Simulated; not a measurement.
**ThSi2 (AlB2 type): from the first guess to the electronic structure**

Aim: bring ThSi2 (AlB2 type) to zero pressure, then compute its bands, density of states and charges.

Program: an electronic-structure code. Level of theory: DFT r²SCAN, scalar-relativistic, plane waves, PAW (the target; the first runs use scalar-relativistic PBE). These are calculated values, not measurements.

2 further runs of the same task are left out: 2 that didn't finish.

## 1. The structure to begin with

The structure is hexagonal, space group P6/mmm (No. 191). The conventional cell has a = 4.129 Å, b = 4.129 Å, c = 4.471 Å, α = 90.00°, β = 90.00°, γ = 120.00°. Th (site symmetry 6/mmm) is surrounded by 12 Si at 3.27 Å. Si (site symmetry -6m2) has 3 Si at 2.38 Å and 6 Th at 3.27 Å as nearest neighbours.

Structure file:

```xyz
3
Lattice="4.1291 0.0000 0.0000 -2.0646 3.5759 0.0000 0.0000 0.0000 4.4709" Properties=species:S:1:pos:R:3 pbc="T T T"
Th    0.0000    0.0000    0.0000
Si    0.0000    2.3840    2.2354
Si    2.0646    1.1920    2.2354
```

## 2. At the starting volume (PBE, 6×6×4 mesh)

File input.yaml:

```yaml
crystal:
  lattice:
    - [4.1291472016, 0.0, 0.0]
    - [-2.0645736008, 3.5759463725, 0.0]
    - [0.0, 0.0, 4.4708839434]
  atoms:
    - { symbol: Th, position: [0.0, 0.0, 0.0] }
    - { symbol: Si, position: [0.3333333333, 0.6666666667, 0.5] }
    - { symbol: Si, position: [0.6666666667, 0.3333333333, 0.5] }
basis:
  ecutwfc: 420
  ecutrho_ratio: 4
kpoints:
  mp_grid: { grid: [6, 6, 4] }
hamiltonian:
  xc: pbe
scf:
  occupations: { method: gaussian, width: 0.05 }
output:
  forces: true
  stress: true
  eigenvalues: true
```

Launch:

```console
> dft run input.yaml --threads 4 --pin off --max-ram 8192MiB --backend cpu --events-out ev --progress --plain --runs-dir out
```

The log of the run (excerpt; [...] marks lines left out):

```text
Warning: RAYON_NUM_THREADS=4 ignored (pool sized by the plan → 4); use --threads N
[...]
Pseudopotentials: kind: paw
Pseudopotential: Th, paw, valence charge 12, recommended cutoff 420 eV (normal), Th.paw
Pseudopotential: Si, paw, valence charge 4, recommended cutoff 420 eV (normal), Si.paw
Functional definition: PBE
[...]
Crystal: 3 atoms, lattice volume = 66.015 Å³
Basis set: ecut = 420 eV, 1275 PW (Γ), exchange–correlation on 60×60×60 points (8 copies of the dense FFT grid, shifted against one another)
Bands: 14, of which v1, the nominal top of the filled ones, is band 10 counted from 1 (9 counted from 0)
Symmetry: 24 space group operations
Space group: P6/mmm (ITA 191), of the structure as read, at distance tolerance 4.0e-5 Å
k-points: 21 of 144
[...]
SCF iter   1: F=—  HF=-14506.944804 eV  |F-HF|=—  |Δ(HF+E_count)|=         —  Δρ=2.98e-3  dr2=5.55e-3  ethr=1.77e-3  ⟨swp⟩=5.1  Hψ=1660  notcnv=0
[...]
SCF iter   7: F=-14506.944232 eV  HF=-14506.944232 eV  |F-HF|=1.49e-8  |Δ(HF+E_count)|=   1.01e-7  Δρ=3.52e-6  dr2=1.88e-8  ethr=5.00e-10  ⟨swp⟩=6.3  Hψ=1451  notcnv=0
[...]
SCF converged after 7 iterations
Free energy (F): -14506.944232 eV
[...]
E sigma→0 (E₀):  -14506.941969 eV
Entropy (-TS):   -0.004526 eV (-1.509 meV/atom)
Fermi energy:    12.315777 eV
[...]
--- Forces (eV/Å), atoms counted from 1 ---
  atom   1  Th    -0.00000000    -0.00000000     0.00000000
  atom   2  Si     0.00000000     0.00000000    -0.00000000
  atom   3  Si     0.00000000    -0.00000000     0.00000000
[...]
--- Stress (GPa, compression-positive) ---
       -5.002922       0.000000      -0.000000
        0.000000      -5.002922      -0.000000
       -0.000000      -0.000000     -11.342909
  P = ⅓ Tr σ = -7.1163 GPa (-71.163 kbar)
--- Band table (eV; the first three rows and the last of 21) ---
  k-point 0: bands = ["-27.5479", "-5.5258", "-5.2509", "-5.2509", "0.5498", "9.0495", "9.0495", "9.7398", "10.0780", "10.5410", "12.5510", "12.5510", "13.7231", "13.7231"]
[...]
```

Wall time 0.58 s (4 threads of Arm Neoverse V1, shared host); peak memory 0.35 GiB.

In short: volume 22.005 Å³/atom, pressure -7.12 GPa, metallic.

## 3. Shape and atoms relaxed at this volume (PBE, 6×6×4 mesh)

Changes to input.yaml since step 2:

```diff
@@ -22 +22,5 @@
   eigenvalues: true
+relax:
+  f_tol: 0.04
+  max_steps: 40
+  cell: { stress_tol: 0.4, fix: [volume] }
```

Launch:

```console
> dft run input.yaml --threads 4 --pin off --max-ram 8192MiB --backend cpu --events-out ev --progress --plain --runs-dir out
```

The log of the run:

```text
Warning: RAYON_NUM_THREADS=4 ignored (pool sized by the plan → 4); use --threads N
Engine: dft, aarch64-unknown-linux-gnu
Pseudopotentials: kind: paw
Pseudopotential: Th, paw, valence charge 12, recommended cutoff 420 eV (normal), Th.paw
Pseudopotential: Si, paw, valence charge 4, recommended cutoff 420 eV (normal), Si.paw
Functional definition: PBE
  parameter kappa = 0.804
  parameter beta = 0.06672455060314922
  exchange = pbe_x(kappa = kappa, mu = beta*pi^2/3)
  correlation = pbe_c(beta = beta)
Crystal: 3 atoms, lattice volume = 66.015 Å³
Basis set: ecut = 420 eV, 1275 PW (Γ), exchange–correlation on 60×60×60 points (8 copies of the dense FFT grid, shifted against one another)
Bands: 14, of which v1, the nominal top of the filled ones, is band 10 counted from 1 (9 counted from 0)
Symmetry: 24 space group operations
Space group: P6/mmm (ITA 191), of the structure as read, at distance tolerance 4.0e-5 Å
k-points: 21 of 144
Non-local potential: Th, projectors of the file, l = 0: 3, l = 1: 2, l = 2: 2, l = 3: 3
Non-local potential: Si, projectors of the file, l = 0: 2, l = 1: 2, l = 2: 2
PAW form: soft (Blöchl's): semilocal exchange-correlation on the pseudo side does not see the compensation charge
PAW one-centre angular grid: Th, 590 points (default); XC on 64 Gauss nodes
PAW one-centre angular grid: Si, 110 points (default); XC on 64 Gauss nodes
Initial density: superposition of atomic densities (neutral atoms: chi_scale 0, normalization atom), corrected by the library's trained network
Initial wavefunctions: pseudopotential atomic-orbital guess
Functional: x = pbe(κ = 0.804, μ = 0.2195149727645171), c = pbe(β = 0.06672455060314922)
SCF iter   1: F=—  HF=-14506.944804 eV  |F-HF|=—  |Δ(HF+E_count)|=         —  Δρ=2.98e-3  dr2=5.55e-3  ethr=1.77e-3  ⟨swp⟩=5.1  Hψ=1660  notcnv=0
preconditioner: auto → none  [insulator: Δε(μ)=0.227 eV  Ē_g=10.228 eV  σ=0.050 eV  W_gap=0.51  n_scr=8 (ndim 8)  ℏωp=19.4 eV  f_vac=0.000  D(μ)=3.67/eV (n_scr^D=28)  ε∞_Penn≈4.6]
SCF iter   2: F=—  HF=-14506.943954 eV  |F-HF|=—  |Δ(HF+E_count)|=   8.50e-4  Δρ=1.35e-3  dr2=5.38e-4  ethr=2.78e-5  ⟨swp⟩=3.0  Hψ=720  notcnv=0
SCF iter   3: F=—  HF=-14506.944195 eV  |F-HF|=—  |Δ(HF+E_count)|=   2.41e-4  Δρ=4.33e-4  dr2=6.17e-5  ethr=2.69e-6  ⟨swp⟩=1.7  Hψ=399  notcnv=0
SCF iter   4: F=—  HF=-14506.944234 eV  |F-HF|=—  |Δ(HF+E_count)|=   3.84e-5  Δρ=7.59e-5  dr2=9.11e-6  ethr=3.09e-7  ⟨swp⟩=2.7  Hψ=459  notcnv=0
SCF iter   5: F=—  HF=-14506.944233 eV  |F-HF|=—  |Δ(HF+E_count)|=   5.53e-7  Δρ=4.63e-5  dr2=3.81e-6  ethr=4.55e-8  ⟨swp⟩=2.0  Hψ=430  notcnv=0
SCF iter   6: F=—  HF=-14506.944233 eV  |F-HF|=—  |Δ(HF+E_count)|=   6.11e-7  Δρ=1.89e-5  dr2=6.15e-7  ethr=1.91e-8  ⟨swp⟩=2.1  Hψ=347  notcnv=0
SCF iter   7: F=-14506.944232 eV  HF=-14506.944232 eV  |F-HF|=1.49e-8  |Δ(HF+E_count)|=   1.01e-7  Δρ=3.52e-6  dr2=1.87e-8  ethr=5.00e-10  ⟨swp⟩=6.3  Hψ=1450  notcnv=0
SCF 1 converged in 7 iterations: F = -14506.944232 eV  dr2 = 1.87e-8
relax step   1: F+E_penalty+E_count = -14506.94423245 eV  Δ(F+E_penalty+E_count) = +0.000e0 eV  max|allowed force component| = 1.480e-16 eV/Å  Δτ_max = 0.0000 Å  P = -7.116 GPa  Ω = 66.015 Å³  fix = [volume]  reactions: volume -7.116 GPa  (7 SCF iters, dr2 threshold 1.00e-7 eV, accepted)
[... 12 lines left out ...]
relax step   2: F+E_penalty+E_count = -14506.99780275 eV  Δ(F+E_penalty+E_count) = -5.357e-2 eV  max|allowed force component| = 1.480e-16 eV/Å  Δτ_max = 0.0000 Å  P = -7.357 GPa  Ω = 66.015 Å³  energy of the carried Pulay correction = +2.816e-5 eV  fix = [volume]  reactions: volume -7.357 GPa  (6 SCF iters, dr2 threshold 3.00e-7 eV, accepted)
[... 10 lines left out ...]
relax step   3: F+E_penalty+E_count = -14507.00455593 eV  Δ(F+E_penalty+E_count) = -6.753e-3 eV  max|allowed force component| = 1.480e-16 eV/Å  Δτ_max = 0.0000 Å  P = -7.344 GPa  Ω = 66.015 Å³  energy of the carried Pulay correction = +3.921e-5 eV  fix = [volume]  reactions: volume -7.344 GPa  (6 SCF iters, dr2 threshold 3.00e-7 eV, accepted)
[... 7 lines left out ...]
relax step   4: F+E_penalty+E_count = -14507.00469676 eV  Δ(F+E_penalty+E_count) = -1.408e-4 eV  max|allowed force component| = 1.542e-16 eV/Å  Δτ_max = 0.0000 Å  P = -7.338 GPa  Ω = 66.015 Å³  fix = [volume]  reactions: volume -7.338 GPa  stress off target by 2.96e-1 GPa on what of the cell is left free  SCF on the basis re-selected at this cell (its energy is not comparable with the rows above)  (3 SCF iters)
basis re-selected at this cell: Δ(F+E_penalty+E_count) = -1.408e-4 eV, ΔP = +0.005 GPa vs the last step (what re-selecting the basis moved, of the pressure what is left beyond the Pulay correction that the steps carried, after the strain that the cell walked since its last selection, with what the two solves' SCF thresholds leave and, on support functions, any second-order correction that the steps lacked; it is no measure of the basis error at this ecutwfc). This SCF's stress stands 2.96e-1 GPa from its target on what of the cell is left free (relax.cell.stress_tol is 4.00e-1 GPa) and its largest allowed force component is 1.54e-16 eV/Å (relax.f_tol is 4.00e-2 eV/Å): within both
SCF converged after 3 iterations
Free energy (F): -14507.004697 eV
Harris-Foulkes:  -14507.004697 eV  (|F-HF|=2.29e-10)
Internal energy: -14507.003061 eV  (E = F + TS)
E sigma→0 (E₀):  -14507.003879 eV
Entropy (-TS):   -0.001636 eV (-0.545 meV/atom)
Fermi energy:    12.108835 eV
--- Per-component energies (eV) ---
  E_band       = 5.596608
  E_kinetic    = 304.519902
  E_local      = -391.144500  (includes V_loc(G=0)·N_el)
  E_nonlocal   = 209.572231
  E_hartree    = 102.510682
  E_xc         = -498.803112
  E_vxc        = -270.644859  (∫ρ·V_xc dr)
  E_paw        = -13074.328323  (= ΣΔE_a)
  E_vpaw       = -51.727775  (= ΣTr[D̂ρ^β])
  E_aug_tail   = 0.000012  (compensation charges beyond the density's cutoff)
  E_ewald      = -1159.329951
  E_smearing   = -0.001636  (= −TS)
  E_closure    = -0.000000  (closes the sum)
  Σ components = -14507.004697   (vs F -14507.004697, Δ=0.00e0)
--- Forces (eV/Å), atoms counted from 1 ---
  atom   1  Th    -0.00000000     0.00000000     0.00000000
  atom   2  Si     0.00000000     0.00000000     0.00000000
  atom   3  Si     0.00000000    -0.00000000     0.00000000
  max |Σ_I F_I| component: 3.70e-17 eV/Å
--- Stress (GPa, compression-positive) ---
       -7.190309       0.000000       0.000000
       -0.000000      -7.190309      -0.000000
        0.000000      -0.000000      -7.633735
  P = ⅓ Tr σ = -7.3381 GPa (-73.381 kbar)
--- Band table (eV; the first three rows and the last of 21) ---
  k-point 0: bands = ["-27.5463", "-5.4228", "-5.3290", "-5.3290", "0.7491", "8.8281", "8.8281", "9.9487", "10.0920", "10.2679", "12.4557", "12.4557", "13.7337", "13.7337"]
  k-point 1: bands = ["-27.5416", "-5.6945", "-5.3085", "-5.3085", "1.4346", "7.8909", "9.0866", "9.0866", "10.3407", "11.5441", "11.5441", "12.0525", "13.1246", "13.1246"]
  k-point 2: bands = ["-27.5369", "-5.9356", "-5.2879", "-5.2879", "2.2605", "6.5213", "9.4306", "9.4306", "10.9219", "10.9219", "11.0742", "12.3386", "12.3893", "12.3893"]
  k-point 20: bands = ["-27.5170", "-5.6771", "-5.6233", "-5.6233", "3.4296", "3.4296", "8.2635", "9.8195", "9.8195", "12.8428", "13.2677", "13.2677", "13.9189", "14.2201"]
--- Relaxed structure (3 steps of the walk, 3 accepted, 1 SCFs on fresh bases) ---
  F+E_penalty+E_count = -14507.00469676 eV   max|allowed force component| = 1.542e-16 eV/Å   (the final SCF, on the basis selected at the relaxed cell)
  cell:  # Å, volume = 66.0153 Å³
    - [4.2335549999369775, 0.0, 0.0]
    - [-2.1167774999684887, 3.666366178264049, -1.732454408163202e-33]
    - [0.0, -2.166028734558197e-33, 4.253081597263611]
  atoms:
    - { symbol: Th, position: [6.117320060516039e-35, -5.385790903310018e-35, -1.821144614777018e-35] }
    - { symbol: Si, position: [0.3333333333333333, 0.6666666666666666, 0.5] }
    - { symbol: Si, position: [0.6666666666666667, 0.3333333333333333, 0.5] }
```

Wall time 2.2 s (4 threads of Arm Neoverse V1, shared host); peak memory 0.37 GiB.

How the relaxation went:

```csv
step,energy from step 1 (meV/atom),largest force component (eV/Å),pressure (GPa),volume (Å³/atom)
1,0.0,0.000,-7.12,22.005
2,-17.9,0.000,-7.36,22.005
3,-20.1,0.000,-7.34,22.005
4,-20.2,0.000,-7.34,22.005
```

Step 1 is the start. Step 4 repeats the geometry before it on a plane-wave basis chosen anew for the final cell, which leaves the energy as it was.

Read off: volume 22.005 Å³/atom, pressure -7.34 GPa, a metal on this mesh.

## 4. Volume 20.929 Å³/atom, shape and atoms relaxed (PBE, 6×6×4 mesh)

Changes to input.yaml since step 3:

```diff
@@ -2,5 +2,5 @@
   lattice:
-    - [4.1291472016, 0.0, 0.0]
-    - [-2.0645736008, 3.5759463725, 0.0]
-    - [0.0, 0.0, 4.4708839434]
+    - [4.1633613199, 0.0, 0.0]
+    - [-2.08168066, 3.6055766682, 0.0]
+    - [0.0, 0.0, 4.1825641601]
   atoms:
```

Launch:

```console
> dft run input.yaml --threads 4 --pin off --max-ram 8192MiB --backend cpu --events-out ev --progress --plain --runs-dir out
```

The log of the run (excerpt; [...] marks lines left out):

```text
Warning: RAYON_NUM_THREADS=4 ignored (pool sized by the plan → 4); use --threads N
[...]
Pseudopotentials: kind: paw
Pseudopotential: Th, paw, valence charge 12, recommended cutoff 420 eV (normal), Th.paw
Pseudopotential: Si, paw, valence charge 4, recommended cutoff 420 eV (normal), Si.paw
Functional definition: PBE
[...]
Crystal: 3 atoms, lattice volume = 62.786 Å³
Basis set: ecut = 420 eV, 1195 PW (Γ), exchange–correlation on 60×60×60 points (8 copies of the dense FFT grid, shifted against one another)
Bands: 14, of which v1, the nominal top of the filled ones, is band 10 counted from 1 (9 counted from 0)
Symmetry: 24 space group operations
Space group: P6/mmm (ITA 191), of the structure as read, at distance tolerance 4.0e-5 Å
k-points: 21 of 144
[...]
SCF iter   1: F=—  HF=-14507.115316 eV  |F-HF|=—  |Δ(HF+E_count)|=         —  Δρ=3.99e-3  dr2=1.69e-2  ethr=1.77e-3  ⟨swp⟩=5.1  Hψ=1672  notcnv=0
[...]
--- Stress (GPa, compression-positive) ---
       -2.749445      -0.000000       0.000000
       -0.000000      -2.749445       0.000000
        0.000000       0.000000      -3.023091
  P = ⅓ Tr σ = -2.8407 GPa (-28.407 kbar)
--- Band table (eV; the first three rows and the last of 21) ---
  k-point 0: bands = ["-26.6504", "-4.5849", "-4.4502", "-4.4502", "1.1968", "9.4017", "9.4017", "10.7866", "10.7982", "10.8407", "13.1682", "13.1682", "14.5321", "14.5321"]
[...]
--- Relaxed structure (1 steps of the walk, 1 accepted, 1 SCFs on fresh bases) ---
  F+E_penalty+E_count = -14507.10954891 eV   max|allowed force component| = 4.934e-17 eV/Å   (the final SCF, on the basis selected at the relaxed cell)
  cell:  # Å, volume = 62.7858 Å³
    - [4.163361319919104, 2.8867463439831666e-11, 0.0]
    - [-2.081680659984552, 3.6055766681690216, 0.0]
    - [0.0, 0.0, 4.1825641601]
  atoms:
    - { symbol: Th, position: [0.0, 0.0, 0.0] }
    - { symbol: Si, position: [0.3333333333333333, 0.6666666666666667, 0.49999999999999994] }
    - { symbol: Si, position: [0.6666666666666667, 0.33333333333333337, 0.49999999999999994] }
```

Run time: 1.2 s. Hardware: 4 threads of Arm Neoverse V1, shared host; peak memory 0.36 GiB.

Relaxation path:

```csv
step,energy from step 1 (meV/atom),largest force component (eV/Å),pressure (GPa),volume (Å³/atom)
1,0.0,0.000,-2.84,20.929
2,0.0,0.000,-2.84,20.929
```

Step 1 is the start. Step 2 repeats the geometry before it on a plane-wave basis chosen anew for the final cell, which leaves the energy as it was. The run keeps the 24 symmetry operations that it found, so it can't reach a distortion that breaks them.

Result: volume 20.929 Å³/atom, pressure -2.84 GPa, no gap.

## 5. Next volume: 20.377 Å³/atom, shape and atoms relaxed (PBE, 6×6×4 mesh)

Changes to input.yaml since step 4:

```diff
@@ -2,5 +2,5 @@
   lattice:
-    - [4.1633613199, 0.0, 0.0]
-    - [-2.08168066, 3.6055766682, 0.0]
-    - [0.0, 0.0, 4.1825641601]
+    - [4.1264846945, 0.0, 0.0]
+    - [-2.0632423473, 3.5736405737, 0.0]
+    - [0.0, 0.0, 4.1455174471]
   atoms:
@@ -23,4 +23,4 @@
 relax:
-  f_tol: 0.04
+  f_tol: 0.01
   max_steps: 40
-  cell: { stress_tol: 0.4, fix: [volume] }
+  cell: { stress_tol: 0.1, fix: [volume] }
```

Launch:

```console
> dft run input.yaml --threads 4 --pin off --max-ram 8192MiB --backend cpu --events-out ev --progress --plain --runs-dir out
```

The log of the run (excerpt; [...] marks lines left out):

```text
Warning: RAYON_NUM_THREADS=4 ignored (pool sized by the plan → 4); use --threads N
[...]
Pseudopotentials: kind: paw
Pseudopotential: Th, paw, valence charge 12, recommended cutoff 420 eV (normal), Th.paw
Pseudopotential: Si, paw, valence charge 4, recommended cutoff 420 eV (normal), Si.paw
Functional definition: PBE
[...]
Crystal: 3 atoms, lattice volume = 61.132 Å³
Basis set: ecut = 420 eV, 1177 PW (Γ), exchange–correlation on 60×60×60 points (8 copies of the dense FFT grid, shifted against one another)
Bands: 14, of which v1, the nominal top of the filled ones, is band 10 counted from 1 (9 counted from 0)
Symmetry: 24 space group operations
Space group: P6/mmm (ITA 191), of the structure as read, at distance tolerance 3.9e-5 Å
k-points: 21 of 144
[...]
SCF iter   1: F=—  HF=-14507.129847 eV  |F-HF|=—  |Δ(HF+E_count)|=         —  Δρ=4.02e-3  dr2=1.62e-2  ethr=1.77e-3  ⟨swp⟩=5.2  Hψ=1677  notcnv=0
[...]
--- Stress (GPa, compression-positive) ---
        0.028034      -0.000000      -0.000000
       -0.000000       0.028034      -0.000000
       -0.000000      -0.000000       0.044581
  P = ⅓ Tr σ = 0.0335 GPa (0.335 kbar)
--- Band table (eV; the first three rows and the last of 21) ---
  k-point 0: bands = ["-26.1615", "-4.1267", "-3.9730", "-3.9730", "1.4516", "9.7121", "9.7121", "11.1571", "11.2009", "11.2255", "13.5573", "13.5573", "14.9669", "14.9669"]
[...]
--- Relaxed structure (2 steps of the walk, 2 accepted, 1 SCFs on fresh bases) ---
  F+E_penalty+E_count = -14507.12446895 eV   max|allowed force component| = 2.344e-16 eV/Å   (the final SCF, on the basis selected at the relaxed cell)
  cell:  # Å, volume = 61.1322 Å³
    - [4.128975486714946, 2.8884884201810088e-11, 0.0]
    - [-2.064487743382488, 3.575797663083918, 0.0]
    - [0.0, 0.0, 4.140517413400858]
  atoms:
    - { symbol: Th, position: [-1.9031313816647707e-35, 4.491054954243646e-35, 0.0] }
    - { symbol: Si, position: [0.33333333333333337, 0.6666666666666667, 0.5] }
    - { symbol: Si, position: [0.6666666666666667, 0.33333333333333337, 0.5] }
```

It took 2.2 s on 4 threads of Arm Neoverse V1, shared host; peak memory 0.36 GiB.

The steps of the relaxation:

```csv
step,energy from step 1 (meV/atom),largest force component (eV/Å),pressure (GPa),volume (Å³/atom)
1,0.0,0.000,0.03,20.377
2,0.0,0.000,0.03,20.377
3,0.0,0.000,0.03,20.377
```

Step 1 is the start. Step 3 repeats the geometry before it on a plane-wave basis chosen anew for the final cell, which leaves the energy as it was. The run keeps the 24 symmetry operations that it found, so it can't reach a distortion that breaks them.

This gives: volume 20.377 Å³/atom, pressure 0.03 GPa, no gap.

## 6. First run at r²SCAN

File input.yaml:

```yaml
crystal:
  lattice:
    - [4.1289754867, 0.0, 0.0]
    - [-2.0644877434, 3.5757976631, 0.0]
    - [0.0, 0.0, 4.1405174134]
  atoms:
    - { symbol: Th, position: [0.0, 0.0, 0.0] }
    - { symbol: Si, position: [0.3333333333, 0.6666666667, 0.5] }
    - { symbol: Si, position: [0.6666666667, 0.3333333333, 0.5] }
basis:
  ecutwfc: 500
  ecutrho_ratio: 4
kpoints:
  mp_grid: { grid: [10, 10, 8] }
hamiltonian:
  xc: r2scan
scf:
  occupations: { method: gaussian, width: 0.05 }
output:
  forces: true
  stress: true
  eigenvalues: true
relax:
  f_tol: 0.02
  max_steps: 40
  cell: { stress_tol: 0.2, fix: [volume] }
```

Launch:

```console
> dft run input.yaml --threads 4 --pin off --max-ram 8192MiB --backend cpu --events-out ev --progress --plain --runs-dir out
```

The log of the run (excerpt; [...] marks lines left out):

```text
Warning: RAYON_NUM_THREADS=4 ignored (pool sized by the plan → 4); use --threads N
[...]
Pseudopotentials: kind: paw
Pseudopotential: Th, paw, valence charge 12, recommended cutoff 500 eV (meta_gga), Th.paw
Pseudopotential: Si, paw, valence charge 4, recommended cutoff 500 eV (meta_gga), Si.paw
Functional definition: r2SCAN
[...]
Crystal: 3 atoms, lattice volume = 61.132 Å³
Basis set: ecut = 500 eV, 1533 PW (Γ), exchange–correlation on 128×128×128 points (64 copies of the dense FFT grid, shifted against one another)
Bands: 14, of which v1, the nominal top of the filled ones, is band 10 counted from 1 (9 counted from 0)
Symmetry: 24 space group operations
Space group: P6/mmm (ITA 191), of the structure as read, at distance tolerance 3.9e-5 Å
k-points: 70 of 800
[...]
       -0.000000       0.184585       0.000000
        0.000000       0.000000       0.119091
  P = ⅓ Tr σ = 0.1628 GPa (1.628 kbar)
--- Band table (eV; the first three rows and the last of 70) ---
  k-point 0: bands = ["-27.2374", "-4.8523", "-4.6387", "-4.6387", "0.8283", "9.6208", "9.6208", "10.9780", "11.1997", "11.4234", "13.6839", "13.6839", "15.2655", "15.2655"]
[...]
--- Relaxed structure (2 steps of the walk, 2 accepted, 1 SCFs on fresh bases) ---
  F+E_penalty+E_count = -14524.57095559 eV   max|allowed force component| = 2.220e-16 eV/Å   (the final SCF, on the basis selected at the relaxed cell)
  cell:  # Å, volume = 61.1322 Å³
    - [4.1101095985634055, 2.8735533135044556e-11, 3.3644048811394213e-35]
    - [-2.0550547993065886, 3.5594593246798025, 9.972437941816402e-35]
    - [3.3738095662082316e-35, 1.3495238264832926e-34, 4.178615577928899]
  atoms:
    - { symbol: Th, position: [-3.7452733205657244e-35, 5.98446098485028e-35, -3.1009489106431144e-35] }
    - { symbol: Si, position: [0.33333333333333337, 0.6666666666666667, 0.5] }
    - { symbol: Si, position: [0.6666666666666667, 0.33333333333333337, 0.5] }
```

Wall time 9.4 s (4 threads of Arm Neoverse V1, shared host); peak memory 0.56 GiB.

Relaxation path:

```csv
step,energy from step 1 (meV/atom),largest force component (eV/Å),pressure (GPa),volume (Å³/atom)
1,0.0,0.000,0.19,20.377
2,-0.9,0.000,0.16,20.377
3,-0.9,0.000,0.16,20.377
```

Step 1 is the start. Step 3 repeats the geometry before it on a plane-wave basis chosen anew for the final cell, which leaves the energy as it was.

In short: volume 20.377 Å³/atom, pressure 0.16 GPa, a metal on this mesh.

(Part 1 of 2 ends here.)
